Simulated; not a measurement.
# BH7NOSi (charge -1): rigid torsion scan, by script

The task is a rigid torsion scan, for BH7NOSi (charge -1). SMILES: N[BH2-]O[SiH3].

Program: an electronic-structure code, driven from Python. Level of theory: r2SCAN/def2-SVP. These are calculated values, not measurements.

**1. The system**

Bond lengths: N1–B2 1.538 Å, B2–O3 1.487 Å, O3–Si4 1.729 Å, N1–H5 1.045 Å, N1–H6 1.045 Å, B2–H7 1.191 Å, B2–H8 1.198 Å, Si4–H9 1.471 Å, Si4–H10 1.470 Å, Si4–H11 1.472 Å. Angles (14 of 16 angles, heavy atoms first): N1–B2–O3 110.8°, B2–O3–Si4 109.5°, N1–B2–H7 108.1°, N1–B2–H8 110.4°, O3–B2–H7 108.0°, O3–B2–H8 113.2°, B2–N1–H5 108.1°, B2–N1–H6 108.3°, O3–Si4–H9 110.3°, O3–Si4–H10 109.0°, O3–Si4–H11 110.3°, H7–B2–H8 106.1°, H5–N1–H6 107.2°, H9–Si4–H10 108.5°.

The script holds or builds the structure itself.

**2. The code**

bh7nosi.py

```python
import dft as az
from ase import Atoms


def main() -> None:
    atoms = Atoms(["N", "B", "O", "Si", "H", "H", "H", "H", "H", "H", "H"], positions=[
        [1.6974, -0.0962, 0.6253],
        [0.8903, -0.3465, -0.6601],
        [-0.1304, 0.7161, -0.8578],
        [-1.5531, 0.3259, 0.0444],
        [1.14, -0.4522, 1.4339],
        [1.8022, 0.936, 0.7518],
        [1.6427, -0.3093, -1.5828],
        [0.4271, -1.4508, -0.6544],
        [-1.2581, 0.3184, 1.4855],
        [-2.581, 1.3442, -0.2164],
        [-2.0772, -0.9855, -0.3695],
    ])

    first = (
        az.Crystal.molecule_from_ase(atoms).calculation()
        .basis(gaussian="def2-SVP")
        .functional("r2scan")
        .charge(-1)
        .relax(force_tolerance=0.02, max_steps=80)
    )
    atoms.positions = first.run(threads=1).report["positions_ang"]

    start = atoms.get_dihedral(2, 1, 0, 4)
    energies = {}
    for turn in range(0, 360, 30):
        turned = atoms.copy()
        turned.set_dihedral(2, 1, 0, 4, start + turn, indices=[0, 4, 5])
        base = (
            az.Crystal.molecule_from_ase(turned).calculation()
            .basis(gaussian="def2-SVP")
            .functional("r2scan")
            .charge(-1)
        )
        energies[round((start + turn) % 360)] = base.run(threads=1).report["free_energy_ev"]
    floor = min(energies.values())
    print("dihedral O2-B1-N0-H4 (deg)   E - E(min) (kcal/mol)")
    for angle, e in sorted(energies.items()):
        print(f"{angle:8d} {23.060548 * (e - floor):14.3f}  " + "#" * int(30 * (e - floor) / max(max(energies.values()) - floor, 1e-9)))


if __name__ == "__main__":
    main()
```

**3. The calls as engine input**

The package turns the script's settings into the engine's input (first run):

```yaml
crystal:
  periodic: [false, false, false]
  atoms:
    - { symbol: "N", position_ang: [1.6974, -0.0962, 0.6253] }
    - { symbol: B, position_ang: [0.8903, -0.3465, -0.6601] }
    - { symbol: O, position_ang: [-0.1304, 0.7161, -0.8578] }
    - { symbol: Si, position_ang: [-1.5531, 0.3259, 0.0444] }
    - { symbol: H, position_ang: [1.14, -0.4522, 1.4339] }
    - { symbol: H, position_ang: [1.8022, 0.936, 0.7518] }
    - { symbol: H, position_ang: [1.6427, -0.3093, -1.5828] }
    - { symbol: H, position_ang: [0.4271, -1.4508, -0.6544] }
    - { symbol: H, position_ang: [-1.2581, 0.3184, 1.4855] }
    - { symbol: H, position_ang: [-2.581, 1.3442, -0.2164] }
    - { symbol: H, position_ang: [-2.0772, -0.9855, -0.3695] }
basis:
  gaussian:
    orbitals: def2-SVP
hamiltonian:
  xc: r2scan
total_charge: -1.0
relax:
  f_tol: 0.02
  max_steps: 80
```

**4. Running it**

Run with:

```sh
python bh7nosi.py
```

What it wrote:

```text
dihedral O2-B1-N0-H4 (deg)   E - E(min) (kcal/mol)
      26          1.616  ##########
      56          0.000
      86          1.655  ##########
     116          4.356  ###########################
     146          4.741  #############################
     176          3.816  #######################
     206          3.855  ########################
     236          4.228  ##########################
     266          3.925  ########################
     296          3.961  ########################
     326          4.807  ##############################
     356          4.279  ##########################
```

It took 2.9 min on 1 thread of Arm Neoverse V1, shared host; peak memory 0.24 GiB.

**5. How the relaxation of run 0 went**

Step by step:

| step | E - E(step 1) (eV) | largest force component (eV/Å) |
| --- | --- | --- |
| 1 | 0.0000 | 3.1845 |
| 2 | -0.3587 | 1.9146 |
| 3 | -0.4650 | 0.6772 |
| 4 | -0.4863 | 0.2459 |
| 5 | -0.4937 | 0.2359 |
| 6 | -0.5050 | 0.1703 |
| 7 | -0.5119 | 0.0333 |
| 8 | -0.5120 | 0.1798 |
| 9 | -0.5151 | 0.0574 |
| 10 | -0.5165 | 0.0530 |
| 11 | -0.5170 | 0.0296 |
| 12 | -0.5175 | 0.0336 |
| 13 | -0.5178 | 0.0493 |
| 14 | -0.5180 | 0.0570 |
| 15 | -0.5183 | 0.0646 |
| 16 | -0.5184 | 0.0667 |
| 17 | -0.5185 | 0.0506 |
| 18 | -0.5186 | 0.0105 |

Step 1 is the start.

Before: Bond lengths: N1–B2 1.538 Å, B2–O3 1.487 Å, O3–Si4 1.729 Å, N1–H5 1.045 Å, N1–H6 1.045 Å, B2–H7 1.191 Å, B2–H8 1.198 Å, Si4–H9 1.471 Å, Si4–H10 1.470 Å, Si4–H11 1.472 Å. Angles (14 of 16 angles, heavy atoms first): N1–B2–O3 110.8°, B2–O3–Si4 109.5°, N1–B2–H7 108.1°, N1–B2–H8 110.4°, O3–B2–H7 108.0°, O3–B2–H8 113.2°, B2–N1–H5 108.1°, B2–N1–H6 108.3°, O3–Si4–H9 110.3°, O3–Si4–H10 109.0°, O3–Si4–H11 110.3°, H7–B2–H8 106.1°, H5–N1–H6 107.2°, H9–Si4–H10 108.5°.

After: Bond lengths: N1–B2 1.523 Å, B2–O3 1.557 Å, O3–Si4 1.621 Å, N1–H5 1.025 Å, N1–H6 1.025 Å, B2–H7 1.250 Å, B2–H8 1.264 Å, Si4–H9 1.513 Å, Si4–H10 1.515 Å, Si4–H11 1.512 Å. Angles (14 of 16 angles, heavy atoms first): N1–B2–O3 111.5°, B2–O3–Si4 116.2°, N1–B2–H7 110.3°, N1–B2–H8 109.9°, O3–B2–H7 107.6°, O3–B2–H8 107.4°, B2–N1–H5 108.7°, B2–N1–H6 108.0°, O3–Si4–H9 115.9°, O3–Si4–H10 109.7°, O3–Si4–H11 116.6°, H7–B2–H8 110.0°, H5–N1–H6 103.6°, H9–Si4–H10 104.4°.

Run 0 is this relaxation; the runs after it count from 1.

**6. The runs side by side**

One row for each of the 12 runs:

| run | turn (°) | energy from run 1 (eV) | SCF cycles | CPU time (s) |
| --- | --- | --- | --- | --- |
| 1 | 0 | 0.0000 | 17 | 4.8 |
| 2 | 30 | 0.0718 | 16 | 4.8 |
| 3 | 60 | 0.1889 | 16 | 4.8 |
| 4 | 90 | 0.2056 | 16 | 5 |
| 5 | 120 | 0.1655 | 16 | 5 |
| 6 | 150 | 0.1672 | 16 | 4.8 |
| 7 | 180 | 0.1833 | 16 | 4.8 |
| 8 | 210 | 0.1702 | 16 | 4.8 |
| 9 | 240 | 0.1718 | 16 | 4.8 |
| 10 | 270 | 0.2085 | 16 | 4.8 |
| 11 | 300 | 0.1856 | 16 | 4.9 |
| 12 | 330 | 0.0701 | 17 | 5.1 |

**7. Results**

```
              quantity     value
         runs compared        12
       range of energy  0.208 eV
lowest point, turn (°)         0
```

In words: The lowest point lies at a turn of 0°, the highest 0.208 eV (20.1 kJ/mol) above it at 270°. The grid can miss the true lowest and highest points, and the rest of the molecule is held rigid. Run 0: The relaxation took 17 moves; the largest shift is 0.986 Å, of atom 9 (H). So large a move can change the bonding: the results belong to the relaxed structure. The scan is rigid and the energies are electronic, in a modest basis. With rigid groups the curve can differ much from the relaxed path, the start wasn't checked as a minimum of this torsion, and equivalent turns needn't return to the same energy. Anions want diffuse functions, which this basis lacks.
